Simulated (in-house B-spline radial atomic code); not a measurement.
**Br²⁷⁺: excited configurations**

Wanted: excitation energies of Br²⁷⁺ as differences of total energies (ΔSCF).

The numbers are computed with in-house B-spline radial atomic code version 1 (Dirac-Hartree-Fock, average of configuration, Fermi nucleus, basis-set limit), except any that are marked as measured or tabulated.

## 1. The system

```
element       : bromine (Z = 35)
charge        : +27
electrons     : 8
configuration : [He] 2s2 2p4
Hamiltonian   : Dirac-Coulomb
nucleus       : Fermi, rms radius 4.163 fm
```

The outer shells:

[He] 2s2 2p4
```
[He] core
2s [↑↓]
2p [↑↓][↑ ][↑ ]
```

The boxes draw the filling by Hund's rule, which heavy ions in jj coupling don't follow; these runs average over all states of the configuration.

The run's settings:

```ini
Z = 35
electrons = 8.0
configuration = [He] 2s2 2p4
hamiltonian = dirac
method = hf
spin_polarised = False
nucleus = fermi
rms_radius = 4.1629
mass_number = 79
atomic_mass = 78.918337574
speed_of_light = 137.035999084
```

The reference is known from an earlier run: -1982.279975 hartree in all. Up to eight levels, counted from the top:

```tsv
orbital	occupation	energy (eV)	<r> (bohr)
1s1/2	2	-15152.6	0.04261
2s1/2	2	-3206.73	0.1816
2p1/2	1.33333	-3072.74	0.1549
2p3/2	2.66667	-3020.44	0.1584
```

## 2. Run with [He] 2s2 2p3 4p1

Changes to the settings of step 1:

```diff
@@ -2,3 +2,3 @@
 electrons = 8.0
-configuration = [He] 2s2 2p4
+configuration = [He] 2s2 2p3 4p1
 hamiltonian = dirac
```

Main fields of the result record, rounded:

```text
{
  "status": "converged",
  "iterations": 7,
  "energy [hartree]": {"total": -1896.53452683, "kinetic": 1955.67973936, "nuclear": -4009.9259655, "coulomb": 195.041186718, "exact_exchange": -37.3294874094},
  "breit [hartree]": {"gaunt": 0.9739671, "retardation": -0.06655435, "frequency_dependence": -0.003018408},
  "qed [hartree]": {"self_energy": 0.9476793, "uehling": -0.09652219, "wichmann_kroll": 0.001036085},
  "recoil [hartree]": 0.01140261,
  "total_with_corrections [hartree]": -1894.76653664,
  "orbitals [hartree, bohr; first row names the columns]": [
    ["name", "occ", "eps", "<r>"],
    ["1s1/2", 2.0, -562.33209, 0.042567],
    ["2s1/2", 2.0, -120.94411, 0.18012],
    ["2p1/2", 1.0, -116.79478, 0.15301],
    ["2p3/2", 2.0, -114.82967, 0.15635],
    ["4p1/2", 0.33333, -25.952449, 0.77476],
    ["4p3/2", 0.66667, -25.74825, 0.78125]
  ],
  "sum_r [bohr^k]": {"-1": 114.5699, "1": 1.690179, "2": 0.8566023},
  "energy_minus_base [hartree]": 85.745448,
  "energy_minus_base_with_corrections [hartree]": 85.6740763
}
```

It took 0.29 s on 1 thread, shared host.

energy_minus_base is the energy less that of the reference run.

## 3. Configuration [He] 2s2 2p3 6f1

Changes to the settings of step 2:

```diff
@@ -2,3 +2,3 @@
 electrons = 8.0
-configuration = [He] 2s2 2p3 4p1
+configuration = [He] 2s2 2p3 6f1
 hamiltonian = dirac
```

Results of the run:

```text
{
  "status": "converged",
  "iterations": 7,
  "energy [hartree]": {"total": -1881.63800917, "kinetic": 1940.48948583, "nuclear": -3973.67952237, "coulomb": 188.760865418, "exact_exchange": -37.2088380424},
  "breit [hartree]": {"gaunt": 0.964123, "retardation": -0.0645248, "frequency_dependence": -0.002920631},
  "qed [hartree]": {"self_energy": 0.9476849, "uehling": -0.09654436, "wichmann_kroll": 0.001036309},
  "recoil [hartree]": 0.01136993,
  "total_with_corrections [hartree]": -1879.87778482,
  "orbitals [hartree, bohr; first row names the columns]": [
    ["name", "occ", "eps", "<r>"],
    ["1s1/2", 2.0, -563.33088, 0.042563],
    ["2s1/2", 2.0, -121.76334, 0.18],
    ["2p1/2", 1.0, -117.63868, 0.15295],
    ["2p3/2", 2.0, -115.66979, 0.15629],
    ["6f5/2", 0.42857, -10.923003, 1.7071],
    ["6f7/2", 0.57143, -10.916505, 1.7083]
  ],
  "sum_r [bohr^k]": {"-1": 113.5343, "1": 2.618471, "2": 3.474209},
  "energy_minus_base [hartree]": 100.641966,
  "energy_minus_base_with_corrections [hartree]": 100.562828
}
```

It took 0.44 s on 1 thread, shared host.

## 4. Run with [He] 2s2 2p3 4f1

Changes to the settings of step 3:

```diff
@@ -2,3 +2,3 @@
 electrons = 8.0
-configuration = [He] 2s2 2p3 6f1
+configuration = [He] 2s2 2p3 4f1
 hamiltonian = dirac
```

Results of the run:

```text
{
  "status": "converged",
  "iterations": 7,
  "energy [hartree]": {"total": -1895.28314645, "kinetic": 1954.15835346, "nuclear": -4007.8112071, "coulomb": 195.588033687, "exact_exchange": -37.2183264917},
  "breit [hartree]": {"gaunt": 0.964251, "retardation": -0.06455639, "frequency_dependence": -0.002919257},
  "qed [hartree]": {"self_energy": 0.9476679, "uehling": -0.09654274, "wichmann_kroll": 0.001036291},
  "recoil [hartree]": 0.01146499,
  "total_with_corrections [hartree]": -1893.52274467,
  "orbitals [hartree, bohr; first row names the columns]": [
    ["name", "occ", "eps", "<r>"],
    ["1s1/2", 2.0, -562.35496, 0.042563],
    ["2s1/2", 2.0, -120.79103, 0.18002],
    ["2p1/2", 1.0, -116.66477, 0.15297],
    ["2p3/2", 2.0, -114.69612, 0.15631],
    ["4f5/2", 0.42857, -24.576839, 0.63903],
    ["4f7/2", 0.57143, -24.555162, 0.63995]
  ],
  "sum_r [bohr^k]": {"-1": 114.5095, "1": 1.550306, "2": 0.6232275},
  "energy_minus_base [hartree]": 86.9968284,
  "energy_minus_base_with_corrections [hartree]": 86.9178682
}
```

Wall time 0.4 s (1 thread, shared host).

## 5. Configuration [He] 2s1 2p4 5g1

Changes to the settings of step 4:

```diff
@@ -2,3 +2,3 @@
 electrons = 8.0
-configuration = [He] 2s2 2p3 4f1
+configuration = [He] 2s1 2p4 5g1
 hamiltonian = dirac
```

Results of the run:

```text
{
  "status": "converged",
  "iterations": 7,
  "energy [hartree]": {"total": -1880.18118852, "kinetic": 1935.81959158, "nuclear": -3973.88864218, "coulomb": 192.98520123, "exact_exchange": -35.0973391482},
  "breit [hartree]": {"gaunt": 0.9909693, "retardation": -0.07527349, "frequency_dependence": -0.004175669},
  "qed [hartree]": {"self_energy": 0.8977928, "uehling": -0.091628, "wichmann_kroll": 0.0009838744},
  "recoil [hartree]": 0.0108029,
  "total_with_corrections [hartree]": -1878.45171682,
  "orbitals [hartree, bohr; first row names the columns]": [
    ["name", "occ", "eps", "<r>"],
    ["1s1/2", 2.0, -562.06536, 0.042607],
    ["2s1/2", 1.0, -121.61739, 0.18004],
    ["2p1/2", 1.3333, -116.52578, 0.15334],
    ["2p3/2", 2.6667, -114.55769, 0.15671],
    ["5g7/2", 0.44444, -15.694002, 0.98055],
    ["5g9/2", 0.55556, -15.687444, 0.98125]
  ],
  "sum_r [bohr^k]": {"-1": 113.5402, "1": 1.868544, "2": 1.210002},
  "energy_minus_base [hartree]": 102.098786,
  "energy_minus_base_with_corrections [hartree]": 101.988896
}
```

It took 0.45 s on 1 thread, shared host.

## 6. Run with [He] 2s2 2p3 6s1

Changes to the settings of step 5:

```diff
@@ -2,3 +2,3 @@
 electrons = 8.0
-configuration = [He] 2s1 2p4 5g1
+configuration = [He] 2s2 2p3 6s1
 hamiltonian = dirac
```

Results of the run:

```text
{
  "status": "converged",
  "iterations": 7,
  "energy [hartree]": {"total": -1882.22131986, "kinetic": 1941.24758427, "nuclear": -3974.72771212, "coulomb": 188.505702826, "exact_exchange": -37.246894836},
  "breit [hartree]": {"gaunt": 0.9660117, "retardation": -0.06477054, "frequency_dependence": -0.002913343},
  "qed [hartree]": {"self_energy": 0.9491947, "uehling": -0.09668454, "wichmann_kroll": 0.001037805},
  "recoil [hartree]": 0.01137318,
  "total_with_corrections [hartree]": -1880.45807091,
  "orbitals [hartree, bohr; first row names the columns]": [
    ["name", "occ", "eps", "<r>"],
    ["1s1/2", 2.0, -563.34632, 0.042564],
    ["2s1/2", 2.0, -121.82191, 0.18],
    ["2p1/2", 1.0, -117.68659, 0.15297],
    ["2p3/2", 2.0, -115.71843, 0.15631],
    ["6s1/2", 1.0, -11.502612, 1.8261]
  ],
  "sum_r [bohr^k]": {"-1": 113.5642, "1": 2.736865, "2": 3.894354},
  "energy_minus_base [hartree]": 100.058655,
  "energy_minus_base_with_corrections [hartree]": 99.982542
}
```

It took 0.29 s on 1 thread, shared host.

## 7. The excitation energies

| net move | configuration | energy above the reference (eV) | with Breit, QED, recoil (eV) | largest <r> (bohr) |
| --- | --- | --- | --- | --- |
| 2p → 4p | [He] 2s2 2p3 4p1 | 2333.25 | 2331.31 | 0.781 |
| 2p → 4f | [He] 2s2 2p3 4f1 | 2367.30 | 2365.16 | 0.640 |
| 2p → 6s | [He] 2s2 2p3 6s1 | 2722.73 | 2720.66 | 1.83 |
| 2p → 6f | [He] 2s2 2p3 6f1 | 2738.61 | 2736.45 | 1.71 |
| 2s → 5g | [He] 2s1 2p4 5g1 | 2778.25 | 2775.26 | 0.981 |

Quantum defects of the promoted electron, δ = n − ζ/√(−2ε) with ζ = 28 and ε its orbital energy in hartree:

| promotion | δ |
| --- | --- |
| 2p → 4p | 0.103 |
| 2p → 4f | 0.005 |
| 2p → 6s | 0.162 |
| 2p → 6f | 0.008 |
| 2s → 5g | 0.002 |

**Reading.** The energies run from 2333.25 eV (2p → 4p) to 2778.25 eV (2s → 5g). Two partly filled shells share a symmetry and can mix in the average, which may lower the energy, for: 2p → 4p. These are averages over configurations, without correlation, not spectroscopic levels.
